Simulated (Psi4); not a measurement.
**C2H3ClSi (SMILES ClC1=C[SiH2]1): TPSS/def2-SVP**

Aim: the vertical singlet–triplet gap of C2H3ClSi at TPSS/def2-SVP, from 2 runs. 

The calculation is run with Psi4 1.11.

### Step 1. The molecule

C2H3ClSi: 7 atoms, total charge 0, spin state singlet. As SMILES, `ClC1=C[SiH2]1`. Geometry: relaxed at PBE0-D4/def2-TZVP.

Bond lengths: Cl1–C2 1.700 Å, C2–C3 1.327 Å, C2–Si4 1.804 Å, C3–Si4 1.819 Å, C3–H5 1.082 Å, Si4–H6 1.482 Å, Si4–H7 1.482 Å. Some angles: Cl1–C2–C3 135.8°, Cl1–C2–Si4 155.1°, C3–C2–Si4 69.2°, C2–C3–Si4 67.9°, C2–Si4–C3 43.0°, C2–C3–H5 137.0°, Si4–C3–H5 155.1°, C2–Si4–H6 121.6°, C2–Si4–H7 121.6°, C3–Si4–H6 121.6°.

### Step 2. Energy and gradient at TPSS/def2-SVP

c2h3clsi.xyz reads:

```xyz
7
C2H3ClSi
Cl    -1.169200    -2.293300     0.411500
C     -0.358000    -0.819900     0.163200
C      0.836800    -0.330000     0.466700
Si    -0.185900     0.871600    -0.438900
H      1.727500    -0.673800     0.975600
H     -0.837800     2.011300     0.248800
H      0.047800     1.166200    -1.872600
```

calc.py reads:

```python
import psi4

psi4.set_memory('1600 MB')
psi4.set_num_threads(1)
psi4.core.set_output_file('run.log', False)

with open('c2h3clsi.xyz') as f:
    atoms = ''.join(f.readlines()[2:])
mol = psi4.geometry('0 1\n' + atoms + 'symmetry c1')

psi4.set_options({
    'basis': 'def2-SVP',
    'puream': True,
    'e_convergence': 1e-09,
    'd_convergence': 1e-08,
    'scf_type': 'pk',
    'dft_radial_points': 99,
    'dft_spherical_points': 590,
})

e, wfn = psi4.gradient("tpss", return_wfn=True)
psi4.oeprop(wfn, "DIPOLE", "QUADRUPOLE", "WIBERG_LOWDIN_INDICES")
print('gradient / Eh bohr^-1')
print(e.np.round(6))
print(f'energy = {wfn.energy():.10f} Eh')
```

Run with:

```bash
python calc.py
```

run.log:

```text
[...]
  Running in c1 symmetry.
[...]
  Nuclear repulsion =  179.922318629891919
[...]
  Multiplicity = 1
[...]
  Nalpha       = 23
  Nbeta        = 23
[...]
    Number of basis functions: 79
[...]
   @RKS iter   1:  -826.97469521006155    3.39515e-01   1.08722e-02 DIIS/ADIIS
[...]
   @RKS iter  12:  -827.40285966681802    0.00000e+00   3.48340e-09 DIIS
[...]
    Orbital Energies [Eh]
    ---------------------
    Doubly Occupied:
       1A   -100.980926     2A    -65.687041     3A    -10.053585
       4A    -10.016578     5A     -9.255262     6A     -7.042670
       7A     -7.031918     8A     -7.030453     9A     -5.131789
      10A     -3.511154    11A     -3.510676    12A     -3.508666
      13A     -0.817506    14A     -0.728925    15A     -0.505954
      16A     -0.479067    17A     -0.432531    18A     -0.361634
      19A     -0.349186    20A     -0.319007    21A     -0.275254
      22A     -0.246268    23A     -0.243070
[...]
  @RKS Final Energy:  -827.40285966681802
   => Energetics <=
    Nuclear Repulsion Energy =            179.9223186298919188
    One-Electron Energy =               -1497.9000305075176129
    Two-Electron Energy =                 551.7534544581066029
    DFT Exchange-Correlation Energy =     -61.1786022472988193
    Empirical Dispersion Energy =           0.0000000000000000
    VV10 Nonlocal Energy =                  0.0000000000000000
    Total Energy =                       -827.4028596668180171
[...]
  -Total Gradient:
     Atom            X                  Y                   Z
    ------   -----------------  -----------------  -----------------
       1        0.006945229750     0.011457835055    -0.001669260905
       2        0.011556488653     0.005777494637     0.002535281779
       3       -0.014314315803    -0.004343735167    -0.004258423519
       4        0.002873254611    -0.012283476024     0.006100415417
       5       -0.007697394089     0.002165771755    -0.004070345959
       6        0.000861415748    -0.001906604417    -0.000620815809
       7       -0.000225748250    -0.000862739906     0.001980902430
[...]
 Multipole Moments:
 ------------------------------------------------------------------------------------
     Multipole            Electronic (a.u.)      Nuclear  (a.u.)        Total (a.u.)
 ------------------------------------------------------------------------------------
 L = 1.  Multiply by 2.5417464519 to convert [e a0] to [Debye]
 Dipole X            :         -2.5195249            2.7853499            0.2658250
 Dipole Y            :         -5.5694693            5.8962282            0.3267589
 Dipole Z            :          1.1670378           -1.1862244           -0.0191867
 Magnitude           :                                                    0.4216663
 L = 2.  Multiply by 1.3450342976 to convert [e a0^2] to [Debye ang]
 Quadrupole XX       :       -115.8029722           88.7511332          -27.0518390
 Quadrupole XY       :       -100.3168008          100.2440005           -0.0728003
[...]
```

On the terminal:

```text
gradient / Eh bohr^-1
[[ 0.006945  0.011458 -0.001669]
 [ 0.011556  0.005777  0.002535]
 [-0.014314 -0.004344 -0.004258]
 [ 0.002873 -0.012283  0.0061  ]
 [-0.007697  0.002166 -0.00407 ]
 [ 0.000861 -0.001907 -0.000621]
 [-0.000226 -0.000863  0.001981]]
energy = -827.4028596668 Eh
```

Run time: 35 s. Hardware: 1 thread of Intel Xeon Platinum 8488C (Sapphire Rapids), shared host; peak memory 0.89 GiB.

### Step 3. The triplet, same level

c2h3clsi.py reads:

```python
import psi4

psi4.set_memory(1600000000)
psi4.set_num_threads(1)
psi4.set_output_file('c2h3clsi.out', False)

molecule = psi4.geometry("""
0 3
Cl
C 1 1.700178
C 2 1.326522 1 135.75685
Si 2 1.803695 3 69.15107 1 -179.99348
H 3 1.081908 2 137.03582 1 -0.01735
H 4 1.482168 2 121.61847 3 -104.00628
H 4 1.482195 6 111.42705 2 154.5628
symmetry c1
no_reorient
no_com
""")

options = {'basis': 'def2-SVP', 'reference': 'uks', 'puream': True, 'e_convergence': 1e-09, 'd_convergence': 1e-08, 'scf_type': 'pk', 'dft_radial_points': 99, 'dft_spherical_points': 590, 'maxiter': 100}
psi4.set_options(options)

E, wfn = psi4.gradient("tpss", return_wfn=True)
psi4.oeprop(wfn, "WIBERG_LOWDIN_INDICES", "QUADRUPOLE", "MULLIKEN_CHARGES", title="TPSS")
print('gradient / Eh bohr^-1')
print(E.np.round(6))
print(f'energy = {wfn.energy():.10f} Eh')
for k, v in sorted(psi4.core.scalar_variables().items()):
    print(f'{k:45s} {v:18.10f}')
```

Run with:

```bash
python c2h3clsi.py
```

c2h3clsi.out, cut to the lines that bear on the results:

```text
[...]
  Running in c1 symmetry.
[...]
  Nuclear repulsion =  179.922319628829285
[...]
  Multiplicity = 3
[...]
  Nalpha       = 24
  Nbeta        = 22
[...]
    Number of basis functions: 79
[...]
   @UKS iter   1:  -826.37256182261387    9.41648e-01   1.46567e-02 DIIS/ADIIS
[...]
   @UKS iter  15:  -827.23357037178937   -7.95808e-13   4.28539e-09 DIIS
[...]
   @S^2 Observed:                2.011561158E+00
[...]
  @UKS Final Energy:  -827.23357037178937
   => Energetics <=
    Nuclear Repulsion Energy =            179.9223196288292854
    One-Electron Energy =               -1497.6254158837564319
    Two-Electron Energy =                 551.6816826019029349
    DFT Exchange-Correlation Energy =     -61.2121567187650228
    Empirical Dispersion Energy =           0.0000000000000000
    VV10 Nonlocal Energy =                  0.0000000000000000
    Total Energy =                       -827.2335703717893693
[...]
  -Total Gradient:
     Atom            X                  Y                   Z
    ------   -----------------  -----------------  -----------------
       1       -0.000007263502     0.002092127348     0.003743617535
       2        0.000014094337    -0.137648122206     0.134426694069
       3       -0.000013561711     0.142658485588    -0.125419787495
       4       -0.000009922670    -0.016037218652    -0.008083460850
       5        0.000008949478     0.006969133103    -0.004016597330
       6        0.002531407372     0.000983439861    -0.000326607368
       7       -0.002523711989     0.000985365198    -0.000318348834
[...]
 Multipole Moments:
 ------------------------------------------------------------------------------------
     Multipole            Electronic (a.u.)      Nuclear  (a.u.)        Total (a.u.)
 ------------------------------------------------------------------------------------
[...]
  Mulliken Charges: (a.u.)
   Center  Symbol    Alpha    Beta     Spin     Total
       1    CL     8.61939  8.41141  0.20799 -0.03080
       2     C     3.45137  2.62756  0.82381 -0.07892
       3     C     3.60352  2.57683  1.02668 -0.18035
       4    SI     6.76445  6.87771 -0.11326  0.35784
       5     H     0.46372  0.51048 -0.04676  0.02580
       6     H     0.54878  0.49801  0.05077 -0.04678
       7     H     0.54878  0.49801  0.05077 -0.04678
   Total alpha = 24.00000, Total beta = 22.00000, Total charge =  0.00000
  Wiberg Bond Indices using Orthogonal Lowdin Orbitals:
[...]
```

Standard output:

```text
gradient / Eh bohr^-1
[[-7.00000e-06  2.09200e-03  3.74400e-03]
 [ 1.40000e-05 -1.37648e-01  1.34427e-01]
 [-1.40000e-05  1.42658e-01 -1.25420e-01]
 [-1.00000e-05 -1.60370e-02 -8.08300e-03]
 [ 9.00000e-06  6.96900e-03 -4.01700e-03]
 [ 2.53100e-03  9.83000e-04 -3.27000e-04]
 [-2.52400e-03  9.85000e-04 -3.18000e-04]]
energy = -827.2335703718 Eh
CURRENT ENERGY                                   -827.2335703718
CURRENT REFERENCE ENERGY                         -827.2335703718
DD SOLVATION ENERGY                                 0.0000000000
DFT FUNCTIONAL TOTAL ENERGY                      -827.2335703718
DFT TOTAL ENERGY                                 -827.2335703718
DFT VV10 ENERGY                                     0.0000000000
DFT XC ENERGY                                     -61.2121567188
GRID ELECTRONS ALPHA                               24.0000000133
GRID ELECTRONS BETA                                22.0000000291
GRID ELECTRONS TOTAL                               46.0000000424
NUCLEAR REPULSION ENERGY                          179.9223196288
ONE-ELECTRON ENERGY                             -1497.6254158838
PCM POLARIZATION ENERGY                             0.0000000000
PE ENERGY                                           0.0000000000
SCF ITERATION ENERGY                             -827.2335703718
SCF ITERATIONS                                     15.0000000000
SCF TOTAL ENERGY                                 -827.2335703718
TWO-ELECTRON ENERGY                               551.6816826019
XC GRID RADIAL POINTS                              99.0000000000
XC GRID SPHERICAL POINTS                          590.0000000000
XC GRID TOTAL POINTS                           386698.0000000000
```

Wall time 60 s (1 thread of Intel Xeon Platinum 8488C (Sapphire Rapids), shared host); peak memory 0.9 GiB.

### Step 4. Results

Level: TPSS/def2-SVP.

```
                                        quantity          value
                           singlet: total energy  -827.40286 Eh
                          singlet: dipole moment         1.07 D
                            singlet: HOMO energy       -6.61 eV
                            singlet: LUMO energy       -1.07 eV
                          singlet: HOMO–LUMO gap        5.54 eV
               singlet: largest force on an atom     0.800 eV/Å
                           triplet: total energy  -827.23357 Eh
                          triplet: dipole moment         0.98 D
     triplet: HOMO energy (highest over α and β)       -2.13 eV
                                   triplet: ⟨S²⟩          2.012
               triplet: largest force on an atom     9.894 eV/Å
vertical energy of the triplet above the singlet       4.607 eV
```

**Reading.** At this shape the triplet lies 4.61 eV (106 kcal/mol) above the singlet. The largest force (singlet) is 0.80 eV/Å: the shape isn't a stationary point for this species at this level.
